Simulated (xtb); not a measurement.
# C3H8BBr (SMILES BCC(C)Br): GFN1-xTB

We compute an optimisation with harmonic vibrations of C3H8BBr. 

Program for the calculation: xtb 6.7.1.

12 further runs of the same task are left out: 12 set aside as unsound or not needed.

## Step 1: The structure to begin with

C3H8BBr has 13 atoms, charge 0, and is taken as a singlet. SMILES: `BCC(C)Br`. The shape is that of a GFN2-xTB optimisation. This is one conformer, not always the lowest. The run starts from this shape.

Bond lengths: B1–C2 1.572 Å, C2–C3 1.523 Å, C3–C4 1.517 Å, C3–Br5 1.979 Å, B1–H6 1.168 Å, B1–H7 1.167 Å, C2–H8 1.097 Å, C2–H9 1.095 Å, C3–H10 1.092 Å, C4–H11 1.088 Å, C4–H12 1.089 Å, C4–H13 1.089 Å. Some angles: B1–C2–C3 116.7°, C2–C3–C4 113.3°, C2–C3–Br5 108.8°, C4–C3–Br5 108.5°, B1–C2–H8 107.3°, B1–C2–H9 110.9°, C3–C2–H8 107.7°, C3–C2–H9 108.8°, C2–B1–H6 121.2°, C2–B1–H7 118.8°.

## Step 2: An optimisation with harmonic vibrations at GFN1-xTB

The input, input.xyz:

```xyz
13
start
B     -0.786050     1.851700     0.779630
C     -0.728310     0.356700     0.296800
C      0.628870    -0.165190    -0.157370
C      0.614550    -1.637700    -0.522630
Br     1.211450     0.868720    -1.740910
H      0.190060     2.461190     0.979360
H     -1.829020     2.342810     0.963640
H     -1.062440    -0.268970     1.134140
H     -1.459520     0.174910    -0.497090
H      1.395340     0.038900     0.593250
H      1.594360    -1.964660    -0.864620
H     -0.107630    -1.830220    -1.314390
H      0.338330    -2.228190     0.350200
```

Run with:

```sh
$ xtb --ohess vtight --chrg 0 --gfn 1 -- input.xyz > run.log
```

The program printed:

```text
* xtb version 6.7.1
[...]
          :  # basis functions                  42          :
[...]
          :  # electrons                        30          :
[...]
          :  Hamiltonian                  GFN1-xTB          :
[...]
          :  net charge                          0          :
          :  unpaired electrons                  0          :
[...]
   *** convergence criteria satisfied after 10 iterations ***
[...]
   *** GEOMETRY OPTIMIZATION CONVERGED AFTER 13 ITERATIONS ***
[...]
   *** convergence criteria satisfied after 3 iterations ***
[...]
         ::                     SUMMARY                     ::
         :::::::::::::::::::::::::::::::::::::::::::::::::::::
         :: total energy             -15.905938263483 Eh    ::
         :: gradient norm              0.000044227993 Eh/a0 ::
         :: HOMO-LUMO gap              3.734261926420 eV    ::
         ::.................................................::
         :: SCC energy               -16.071788945549 Eh    ::
         :: -> electrostatic           0.005082557671 Eh    ::
         :: repulsion energy           0.170673168912 Eh    ::
         :: dispersion energy         -0.004822486846 Eh    ::
         :: halogen bond corr.         0.000000000000 Eh    ::
         :: add. restraining           0.000000000000 Eh    ::
         :: total charge               0.000000000000 e     ::
         :::::::::::::::::::::::::::::::::::::::::::::::::::::
[...]
        15        2.0000           -0.4195256             -11.4159 (HOMO)
        16                         -0.2822939              -7.6816 (LUMO)
[...]
     #   Z sym  total        # sym  WBO       # sym  WBO       # sym  WBO
 ---------------------------------------------------------------------------
     1   5 B    3.093 --     2 C    1.057     6 H    0.971     7 H    0.969
     2   6 C    3.979 --     1 B    1.057     3 C    1.009     9 H    0.957
                             8 H    0.929
     3   6 C    3.966 --     4 C    1.024     2 C    1.009    10 H    0.986
                             5 Br   0.931
     4   6 C    3.996 --     3 C    1.024    12 H    0.987    11 H    0.986
                            13 H    0.979
     5  35 Br   1.009 --     3 C    0.931
     6   1 H    0.999 --     1 B    0.971
     7   1 H    0.999 --     1 B    0.969
     8   1 H    1.003 --     2 C    0.929
     9   1 H    1.009 --     2 C    0.957
    10   1 H    1.017 --     3 C    0.986
[...]
 projected vibrational frequencies (cm⁻¹)
eigval :       -0.00    -0.00    -0.00     0.00     0.00     0.00
eigval :       80.60   106.49   187.76   213.23   276.28   321.20
eigval :      426.94   553.64   657.59   784.33   910.30   928.64
eigval :      998.35  1003.76  1085.50  1096.85  1145.05  1216.92
eigval :     1240.99  1268.02  1335.38  1386.26  1414.22  1467.23
eigval :     1474.04  2540.73  2577.96  2953.61  3007.23  3025.75
eigval :     3028.93  3071.90  3085.26
 reduced masses (amu)
[...]
         ::                  THERMODYNAMIC                  ::
         :::::::::::::::::::::::::::::::::::::::::::::::::::::
         :: total free energy         -15.835894118482 Eh   ::
         ::.................................................::
         :: total energy              -15.905938263483 Eh   ::
         :: zero point energy           0.102223433949 Eh   ::
         :: G(RRHO) w/o ZPVE           -0.032179288949 Eh   ::
         :: G(RRHO) contrib.            0.070044145001 Eh   ::
         :::::::::::::::::::::::::::::::::::::::::::::::::::::
[...]
          | TOTAL ENERGY              -15.905938263483 Eh   |
          | TOTAL ENTHALPY            -15.795467655995 Eh   |
          | TOTAL FREE ENERGY         -15.835894118482 Eh   |
          | GRADIENT NORM               0.000044213424 Eh/α |
[...]
```

Standard error:

```text
normal termination of xtb
```

It also wrote xtbopt.xyz:

```text
13
 energy: -15.905938263483 gnorm: 0.000044227993 xtb: 6.7.1
B           -0.78073948392594        1.83240936622162        0.77472580083353
C           -0.73218490536592        0.34984409712984        0.28568212551811
C            0.63221094278394       -0.15429677068548       -0.17704873300035
C            0.61558731504074       -1.63433150501755       -0.51771047193472
Br           1.20431995220617        0.87012979599700       -1.76144170745589
H            0.20737161507957        2.44123843301726        1.01608083780039
H           -1.83086920817773        2.35562399432523        0.95148701613766
H           -1.05952489903375       -0.26851131157578        1.13394860192347
H           -1.47241905915489        0.17375263137348       -0.50146707359145
H            1.38259727902054        0.04069144305502        0.59248320485923
H            1.59865872741139       -1.95512790808238       -0.86039578856167
H           -0.11158682943197       -1.83757215272534       -1.30374155221260
H            0.34656855358275       -2.21385011296311        0.36740773971918
```

It took 1.4 s on 1 thread of Intel Xeon Platinum 8259CL at 2.50GHz (Skylake/Cascade Lake), shared host.

## Step 3: Summary of results

At GFN1-xTB:

```
                   quantity          value
    total energy at the end   -15.90594 Eh
              dipole moment         2.42 D
                HOMO energy      -11.42 eV
                LUMO energy       -7.68 eV
              HOMO–LUMO gap        3.73 eV
          dispersion energy  -12.66 kJ/mol
 lowest harmonic wavenumber        81 cm⁻¹
highest harmonic wavenumber      3085 cm⁻¹
          zero-point energy   268.4 kJ/mol
```

At the final geometry: Bond lengths: B1–C2 1.562 Å, C2–C3 1.526 Å, C3–C4 1.519 Å, C3–Br5 1.972 Å, B1–H6 1.185 Å, B1–H7 1.186 Å, C2–H8 1.100 Å, C2–H9 1.095 Å, C3–H10 1.092 Å, C4–H11 1.089 Å, C4–H12 1.090 Å, C4–H13 1.092 Å. Some angles: B1–C2–C3 115.9°, C2–C3–C4 112.3°, C2–C3–Br5 109.4°, C4–C3–Br5 109.2°, B1–C2–H8 106.4°, B1–C2–H9 110.9°, C3–C2–H8 108.3°, C3–C2–H9 109.5°, C2–B1–H6 121.7°, C2–B1–H7 119.5°. All 33 modes are real, so the shape is a minimum at this level. Mulliken charges run from -0.14 on C2 to +0.22 on B1.
